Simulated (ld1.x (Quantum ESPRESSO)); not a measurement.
# Pseudopotential generation for strontium: TM, PBE

Do these settings give a usable potential? It is generated, then checked for transferability, scattering, ghosts and hardness.

Program: ld1.x (Quantum ESPRESSO) 7.5. Reference atom: PBE, scalar-relativistic, spherical and spin-unpolarised. All values are calculated.

### 1 Starting point

Typed settings, in words:

| Property | Result |
| --- | --- |
| element | strontium (Sr, Z = 38) |
| type | norm-conserving Troullier–Martins (Kleinman–Bylander form) |
| frozen core | [Kr] |
| valence charge | 2 |
| reference configuration | 4d0 5s2 5p0 |
| partial waves | 5s (bound): rc 3.50 bohr; 5p (bound, empty): rc 3.35 bohr; 4d (bound, empty): rc 2.65 bohr |
| local potential | all-electron potential smoothed inside 2.20 bohr (lloc = -1) |
| core correction | Bessel-smoothed model core, default radius (core density twice the valence density) |

An earlier all-electron run gives the scale for the radii.

All-electron outer shells of the reference configuration (PBE, scalar-relativistic, ld1.x):

```tsv
shell	level (eV)	outermost node (bohr)	outermost maximum (bohr)
4s	-40.90	0.59	1.19
4p	-22.82	0.61	1.33
5s	-3.53	1.65	3.72
5p	-1.28	1.96	4.83
4d	-1.28	0.65	2.12
```

### 2 Generating the potential

Sr.in

```
 &input
   title='Sr', zed=38., rel=1, dft='PBE', iswitch=3,
   config='[Kr] 4d0 5s2 5p0',
   nld=3, rlderiv=3.80, eminld=-2.0, emaxld=5.0, deld=0.02
 /
 &inputp
   pseudotype=2, tm=.true., lloc=-1, rcloc=2.20,
   nlcc=.true., new_core_ps=.true.,
   file_pseudopw='Sr.UPF', file_wfcaegen='ae.wfc', file_wfcncgen='nc.wfc', file_beta='beta', file_chi='chi'
 /
3
5S  1  0   2.00   0.00  3.50  3.50  0.0
5P  2  1   0.00   0.00  3.35  3.35  0.0
4D  3  2   0.00   0.00  2.65  2.65  0.0
 &test
   configts(1)='4d0 5s2 5p0'
 /
```

Started as:

```bash
ld1.x < Sr.in > Sr.out
```

The output, Sr.out (without the banner and most projector matrices):

```text
     Program LD1 v.7.5
     --------------------------- All-electron run ----------------------------

     Sr
     scalar relativistic calculation

     atomic number is 38.00
     dft =PBE   lsd =0 sic =0 latt =0  beta=0.20 tr2=1.0E-14
     Exchange-correlation= PBE
                           (   1   4   3   4   0   0   0)
     mesh =1221 r(mesh) = 100.72700 a.u. xmin = -7.00 dx = 0.01250
     1 Ry =  13.60569312 eV, c = 137.03599908

     n l     nl                  e(Ry)          e(Ha)          e(eV)
     1 0     1S 1( 2.00)     -1171.3786      -585.6893    -15937.4181
     2 0     2S 1( 2.00)      -158.6122       -79.3061     -2158.0285
     2 1     2P 1( 6.00)      -140.9331       -70.4665     -1917.4921
     3 0     3S 1( 2.00)       -24.5324       -12.2662      -333.7798
     3 1     3P 1( 6.00)       -18.8270        -9.4135      -256.1538
     4 0     4S 1( 2.00)        -3.0061        -1.5030       -40.9001
     4 1     4P 1( 6.00)        -1.6774        -0.8387       -22.8219
     3 2     3D 1(10.00)        -9.4090        -4.7045      -128.0157
     4 2     4D 1( 0.00)        -0.0942        -0.0471        -1.2814
     5 0     5S 1( 2.00)        -0.2592        -0.1296        -3.5260
     5 1     5P 1( 0.00)        -0.0944        -0.0472        -1.2843

     final scf error:  6.2E-15 reached in  32 iterations

     Etot =   -6358.990249 Ry,   -3179.495124 Ha,  -86518.469900 eV

     Ekin =    6521.055645 Ry,    3260.527822 Ha,   88723.481941 eV
     Encl =  -15314.343636 Ry,   -7657.171818 Ha, -208362.259894 eV
     Eh   =    2644.142363 Ry,    1322.071181 Ha,   35975.389561 eV
     Exc  =    -209.844620 Ry,    -104.922310 Ha,   -2855.081508 eV

     normalization and overlap integrals

     s(1S/1S) =  1.000000  <r> =   0.0392  <r2> =    0.0021  r(max) =   0.0257
     s(2S/2S) =  1.000000  <r> =   0.1725  <r2> =    0.0351  r(max) =   0.1459
     s(2P/2P) =  1.000000  <r> =   0.1504  <r2> =    0.0277  r(max) =   0.1165
     s(3S/3S) =  1.000000  <r> =   0.4920  <r2> =    0.2779  r(max) =   0.4382
     s(3P/3P) =  1.000000  <r> =   0.4985  <r2> =    0.2901  r(max) =   0.4328
     s(4S/4S) =  1.000000  <r> =   1.3570  <r2> =    2.0936  r(max) =   1.1911
     s(4P/4P) =  1.000000  <r> =   1.5674  <r2> =    2.8342  r(max) =   1.3330
     s(3D/3D) =  1.000000  <r> =   0.4983  <r2> =    0.3028  r(max) =   0.3772
     s(4D/4D) =  1.000000  <r> =   3.5366  <r2> =   16.3130  r(max) =   2.1168
     s(5S/5S) =  1.000000  <r> =   4.3329  <r2> =   21.4037  r(max) =   3.7151
     s(5P/5P) =  1.000000  <r> =   5.9219  <r2> =   40.4549  r(max) =   4.8303

     ------------------------ End of All-electron run ------------------------

     --------------------- Generating NC pseudopotential ---------------------

      Generating local potential from pseudized AE potential:
      Matching radius rcloc =   2.2000

      Local pseudo, rcloc= 2.198 Estimated cut-off energy=     5.15 Ry

      Computing core charge for nlcc:

       r > 2.68 : true rho core
      Core charge pseudized with two Bessel functions
      Integrated core pseudo-charge :   6.33

      Wfc   5S  rcut= 3.534  Using Troullier-Martins method

      Wfc   5P  rcut= 3.362  Using Troullier-Martins method

      Wfc   4D  rcut= 2.618  Using Troullier-Martins method

     ------------------- End of pseudopotential generation -------------------

     [... the all-electron block is printed once more ...]


     Computing logarithmic derivative in   3.78552
     Computing logarithmic derivative in   3.78552
     Computing the partial wave expansion
     R is outside the sphere for l=    0 j= 0.00
     R is outside the sphere for l=    1 j= 0.00
     R is outside the sphere for l=    2 j= 0.00

     ---------------------- Testing the pseudopotential ----------------------

     Sr
     scalar relativistic calculation

     atomic number is 38.00   valence charge is  2.00
     dft =PBE   lsd =0 sic =0 latt =0  beta=0.20 tr2=1.0E-14
     mesh =1221 r(mesh) = 100.72700 xmin = -7.00 dx = 0.01250

     n l     nl             e AE (Ry)        e PS (Ry)    De AE-PS (Ry)
     3 2     4D   1( 0.00)       -0.09418       -0.09418       -0.00000
     1 0     5S   1( 2.00)       -0.25916       -0.25916        0.00000
     2 1     5P   1( 0.00)       -0.09440       -0.09440       -0.00000

     eps = 8.4E-17  iter =  4

     Etot =   -6358.990249 Ry,   -3179.495124 Ha,  -86518.469900 eV
     Etotps =    -6.709232 Ry,      -3.354616 Ha,     -91.283748 eV

     Ekin =       0.286906 Ry,       0.143453 Ha,       3.903549 eV
     Encl =      -2.154927 Ry,      -1.077463 Ha,     -29.319270 eV
     Ehrt =       0.830924 Ry,       0.415462 Ha,      11.305297 eV
     Ecxc =      -6.080434 Ry,      -3.040217 Ha,     -82.728514 eV
     (Ecc =      -5.463808 Ry,      -2.731904 Ha,     -74.338901 eV)
     Epseu=       0.408299 Ry,       0.204149 Ha,       5.555191 eV

     ---------------------- End of pseudopotential test ----------------------
```

Run time: 1.2 s. Hardware: 1 thread of Neoverse-V2, shared host. This counts the later configuration tests of the new file too.

Partial waves on a coarse radial grid (AE all-electron, PS pseudo):

```
r (bohr)    5p AE   5p PS
   0.175  -0.0056  0.0032
   0.350   0.1008  0.0125
   0.525   0.0446  0.0266
   0.700  -0.0573  0.0437
   0.875  -0.1360  0.0617
   1.050  -0.1755  0.0787
   1.225  -0.1794  0.0936
   1.400  -0.1566  0.1059
   1.575  -0.1164  0.1162
   1.750  -0.0665  0.1255
   1.925  -0.0121  0.1356
   2.100   0.0430  0.1479
   2.275   0.0965  0.1640
   2.450   0.1470  0.1851
   2.625   0.1937  0.2115
   2.800   0.2364  0.2426
   2.975   0.2749  0.2762
   3.150   0.3094  0.3095
   3.325   0.3399  0.3399
   3.500   0.3665  0.3665
   3.675   0.3892  0.3892
   3.850   0.4081  0.4081
   4.025   0.4234  0.4234
   4.200   0.4353  0.4353
   4.375   0.4440  0.4440
   4.550   0.4497  0.4497
```

### 3 Transferability test

Sr.test.in

```
 &input
   title='Sr', zed=38., rel=1, dft='PBE', iswitch=2,
   config='[Kr] 4d0 5s2 5p0'
 /
 &test
   file_pseudo='Sr.UPF', nconf=8,
   configts(1)='4d0 5s2 5p0',
   configts(2)='4d0 5s1 5p0',
   configts(3)='4d0 5s1.5 5p0',
   configts(4)='4d0 5s1 5p1',
   configts(5)='4d1 5s1 5p0',
   configts(6)='4d0 5s0 5p2',
   configts(7)='4d0.5 5s1.5 5p0',
   configts(8)='4d1 5s0 5p0'
 /
```

Started as:

```bash
ld1.x < Sr.test.in > Sr.test.out
```

Sr.test.out, the pseudopotential blocks, each with the warnings that came before it:

```text
     ---------------------- Testing the pseudopotential ----------------------

     Sr
     scalar relativistic calculation

     atomic number is 38.00   valence charge is  2.00
     dft =PBE   lsd =0 sic =0 latt =0  beta=0.20 tr2=1.0E-14
     mesh =1221 r(mesh) = 100.72700 xmin = -7.00 dx = 0.01250

     n l     nl             e AE (Ry)        e PS (Ry)    De AE-PS (Ry)
     3 2     4D   1( 0.00)       -0.09418       -0.09418       -0.00000
     1 0     5S   1( 2.00)       -0.25916       -0.25916        0.00000
     2 1     5P   1( 0.00)       -0.09440       -0.09440       -0.00000

     eps = 2.3E-15  iter =  3

     Etot =   -6358.990249 Ry,   -3179.495124 Ha,  -86518.469900 eV
     Etotps =    -6.709232 Ry,      -3.354616 Ha,     -91.283751 eV

     Ekin =       0.286905 Ry,       0.143453 Ha,       3.903546 eV
     Encl =      -2.154927 Ry,      -1.077463 Ha,     -29.319271 eV
     Ehrt =       0.830924 Ry,       0.415462 Ha,      11.305297 eV
     Ecxc =      -6.080434 Ry,      -3.040217 Ha,     -82.728514 eV
     (Ecc =      -5.463808 Ry,      -2.731904 Ha,     -74.338901 eV)
     Epseu=       0.408299 Ry,       0.204149 Ha,       5.555191 eV

     ---------------------- End of pseudopotential test ----------------------

     Warning: n=2, l=1 expected 0 nodes, found 1
     ---------------------- Testing the pseudopotential ----------------------

     Sr
     [...]
     n l     nl             e AE (Ry)        e PS (Ry)    De AE-PS (Ry)
     3 2     4D   1( 0.00)       -0.49904       -0.50123        0.00219
     1 0     5S   1( 1.00)       -0.61357       -0.61460        0.00103
     2 1     5P   1( 0.00)       -0.39857       -0.48895        0.09038  !

     eps = 8.6E-16  iter =  7

     Etot =   -6358.557701 Ry,   -3179.278851 Ha,  -86512.584789 eV
     Etotps =    -6.276351 Ry,      -3.138175 Ha,     -85.394100 eV
     dEtot_ae =       0.432548 Ry
     dEtot_ps =       0.432881 Ry,   Delta E=      -0.000334 Ry

     [...]
     ---------------------- End of pseudopotential test ----------------------

     ---------------------- Testing the pseudopotential ----------------------

     Sr
     [...]
     n l     nl             e AE (Ry)        e PS (Ry)    De AE-PS (Ry)
     3 2     4D   1( 0.00)       -0.28596       -0.28653        0.00057
     1 0     5S   1( 1.50)       -0.43071       -0.43091        0.00020
     2 1     5P   1( 0.00)       -0.24050       -0.24399        0.00348

     eps = 4.6E-15  iter =  7

     Etot =   -6358.818329 Ry,   -3179.409165 Ha,  -86516.130813 eV
     Etotps =    -6.537269 Ry,      -3.268634 Ha,     -88.944070 eV
     dEtot_ae =       0.171920 Ry
     dEtot_ps =       0.171963 Ry,   Delta E=      -0.000044 Ry

     [...]
     ---------------------- End of pseudopotential test ----------------------

     ---------------------- Testing the pseudopotential ----------------------

     Sr
     [...]
     n l     nl             e AE (Ry)        e PS (Ry)    De AE-PS (Ry)
     3 2     4D   1( 0.00)       -0.15954       -0.16480        0.00526  !
     1 0     5S   1( 1.00)       -0.30726       -0.30947        0.00221
     2 1     5P   1( 1.00)       -0.13417       -0.13455        0.00038

     eps = 5.9E-16  iter =  9

     Etot =   -6358.821266 Ry,   -3179.410633 Ha,  -86516.170764 eV
     Etotps =    -6.539515 Ry,      -3.269757 Ha,     -88.974634 eV
     dEtot_ae =       0.168983 Ry
     dEtot_ps =       0.169717 Ry,   Delta E=      -0.000734 Ry

     [...]
     ---------------------- End of pseudopotential test ----------------------

     ---------------------- Testing the pseudopotential ----------------------

     Sr
     [...]
     n l     nl             e AE (Ry)        e PS (Ry)    De AE-PS (Ry)
     3 2     4D   1( 1.00)       -0.06696       -0.06536       -0.00160
     1 0     5S   1( 1.00)       -0.24182       -0.24444        0.00262
     2 1     5P   1( 0.00)       -0.08957       -0.08817       -0.00140

     eps = 7.2E-15  iter = 14

     Etot =   -6358.819402 Ry,   -3179.409701 Ha,  -86516.145411 eV
     Etotps =    -6.535655 Ry,      -3.267827 Ha,     -88.922111 eV
     dEtot_ae =       0.170847 Ry
     dEtot_ps =       0.173577 Ry,   Delta E=      -0.002731 Ry

     [...]
     ---------------------- End of pseudopotential test ----------------------

     BEWARE! Errors in PS-KS equations
     Warning: n=1, l=0 expected 0 nodes, found 2
     Warning: n=3, l=2 expected 0 nodes, found 1
     ---------------------- Testing the pseudopotential ----------------------

     Sr
     [...]
     n l     nl             e AE (Ry)        e PS (Ry)    De AE-PS (Ry)
     3 2     4D   1( 0.00)       -0.21958       -0.21958        0.00000
     1 0     5S   1( 0.00)       -0.34784       -0.34784        0.00000
     2 1     5P   1( 2.00)       -0.16686       -0.16686        0.00000

     eps = 3.2E-30  iter =  3

     Etot =   -6358.644305 Ry,   -3179.322153 Ha,  -86513.763095 eV
     Etotps =    -5.797535 Ry,      -2.898768 Ha,     -78.879488 eV
     dEtot_ae =       0.345944 Ry
     dEtot_ps =       0.911697 Ry,   Delta E=      -0.565753 Ry

     [...]
     ---------------------- End of pseudopotential test ----------------------

     ---------------------- Testing the pseudopotential ----------------------

     Sr
     [...]
     n l     nl             e AE (Ry)        e PS (Ry)    De AE-PS (Ry)
     3 2     4D   1( 0.50)       -0.07617       -0.07402       -0.00215
     1 0     5S   1( 1.50)       -0.24765       -0.24837        0.00072
     2 1     5P   1( 0.00)       -0.09002       -0.09034        0.00032

     eps = 7.0E-15  iter =  7

     Etot =   -6358.906033 Ry,   -3179.453017 Ha,  -86517.324087 eV
     Etotps =    -6.624146 Ry,      -3.312073 Ha,     -90.126102 eV
     dEtot_ae =       0.084216 Ry
     dEtot_ps =       0.085086 Ry,   Delta E=      -0.000870 Ry

     [...]
     ---------------------- End of pseudopotential test ----------------------

     ---------------------- Testing the pseudopotential ----------------------

     Sr
     [...]
     n l     nl             e AE (Ry)        e PS (Ry)    De AE-PS (Ry)
     3 2     4D   1( 1.00)       -0.40920       -0.40244       -0.00676  !
     1 0     5S   1( 0.00)       -0.55275       -0.55461        0.00186
     2 1     5P   1( 0.00)       -0.35334       -0.35568        0.00234

     eps = 2.9E-17  iter =  7

     Etot =   -6358.428050 Ry,   -3179.214025 Ha,  -86510.820795 eV
     Etotps =    -6.141929 Ry,      -3.070964 Ha,     -83.565195 eV
     dEtot_ae =       0.562199 Ry
     dEtot_ps =       0.567303 Ry,   Delta E=      -0.005105 Ry

     [...]
     ---------------------- End of pseudopotential test ----------------------
```

1 test gave no usable energy difference (4d0 5s0 5p2).

Energies count from the reference configuration 4d0 5s2 5p0; the error is all-electron less pseudo. A star marks tests that logged a warning.

```csv
valence configuration,charge,ΔE all-electron (eV),error AE − PS (meV)
4d0 5s1 5p0 *,+1,5.885,-4.5
4d0 5s1.5 5p0,+0.5,2.339,-0.6
4d0 5s1 5p1,0,2.299,-10.0
4d1 5s1 5p0,0,2.324,-37
4d0.5 5s1.5 5p0,0,1.146,-12
4d1 5s0 5p0,+1,7.649,-69
```

### 4 Scattering by logarithmic derivatives

Taken from the files of the generation run. The phase is arctan(r·u′/u) with u = r·R, unwrapped, with energies in Ry. A pole is an energy at which the radial function vanishes at the test radius. The pseudo phase is shifted by a multiple of π to meet the all-electron one at the reference energy. Levels narrower than the energy grid can be missing from the poles. The last column is the largest difference on the grid between −1 and +1 Ry.

```tsv
channel	radius (bohr)	reference (Ry)	poles AE	poles PS	window around the reference with phases within 0.05 rad (Ry)	largest difference near zero (rad)
s	3.79	-0.26	0.81	0.74, 3.24	below 1.2	0.024
p	3.79	-0.09	-1.65, 1.51	-0.21, 1.66	-0.2 to 0.1	3.115
d	3.79	-0.09	0.22, 2.93	0.22, 2.96	below 4.5	0.003
```

Phases (rad) along the scan:

```
E (Ry)    p AE    p PS    d AE    d PS
 -2.00   1.342   1.367   1.380   1.380
 -1.52  -1.747   1.332   1.350   1.350
 -1.04  -1.841   1.273   1.296   1.296
 -0.56  -1.962   1.151   1.156   1.157
 -0.08  -2.368  -2.368  -0.715  -0.715
  0.40  -4.015  -3.905  -1.696  -1.696
  0.88  -4.539  -4.492  -1.987  -1.984
  1.36  -4.683  -4.654  -3.326  -3.293
  1.84  -4.766  -4.744  -4.416  -4.408
  2.32  -4.846  -4.832  -4.610  -4.605
  2.80  -4.979  -5.007  -4.695  -4.691
  3.28  -5.495  -6.407  -4.756  -4.751
  3.76  -7.293  -7.601  -4.822  -4.812
  4.24  -7.647  -7.753  -4.930  -4.906
  4.72  -7.750  -7.816  -5.321  -5.183
```

### 5 Plane-wave convergence, by spherical Bessel functions

This step uses the generator's waves and projectors in a separate script. Basis: spherical Bessel functions vanishing at 20 bohr, q² up to the cutoff; potential fixed at the reference.

All-electron valence levels (Ry): 5s -0.2592, 5p -0.0944, 4d -0.0942. The lowest levels of each channel (Ry) by cutoff; the last column sums, over occupied levels, occupation times the distance from the level at 400 Ry. A positive value at high cutoff is not a bound level.

```
cutoff (Ry)     s #1     s #2     p #1     p #2     d #1    f #1  Σ f·Δε (mRy)
          6  -1.5927  -0.2581  -0.0942   0.0447  -0.0278  0.0906           2.0
          8  -2.1662  -0.2590  -0.0943   0.0440  -0.0525  0.0906           0.3
         10  -2.3533  -0.2591  -0.0943  -0.0701  -0.0681  0.0906           0.1
         12  -2.4459  -0.2591  -0.1504  -0.0943  -0.0801  0.0906           0.1
        400  -2.5210  -0.2592  -0.2135  -0.0944  -0.0942  0.0906           0.0
```

The sum stays within 10 mRy from 6 Ry or less and within 1 mRy from 8 Ry. The sum leaves out empty levels, which can need more. Ghost test: ghost states, bound below the all-electron valence or empty levels of the same l: s at -34.3 eV, p at -2.91 eV.

### 6 Results

| quantity | value |
| --- | --- |
| cutoffs for 10 and 1 mRy, occupied levels | 6 Ry or less and 8 Ry |
| bound ghosts | s at -34.30 eV, p at -2.91 eV |
| largest test error (AE − PS) | -69 meV, for 4d1 5s0 5p0 (1 test unsolved) |
| largest phase difference near zero energy, channels read | 3.115 rad |

It has a bound ghost (s, p), a state that the atom doesn't have, and that rules the file out. The worst unpolarised test, 4d1 5s0 5p0, is off by 69 meV on 7.6 eV; by total energies transferability rates as fair where solved. Of the tests 1 gave no usable energy difference, which is a warning in itself. The potential is soft on the atom at that tolerance: the looser tolerance needs 6 Ry or less. That counts occupied waves only; other projectors can need more. Near zero energy the largest phase difference among the channels read is 3.12 rad, in the p channel. A step near π is an extra or missing state, not a misfit of shape. The pseudo curves have a pole with no partner nearby in the atom's: p at -0.21 Ry. All of this concerns the isolated atom, not yet a solid.
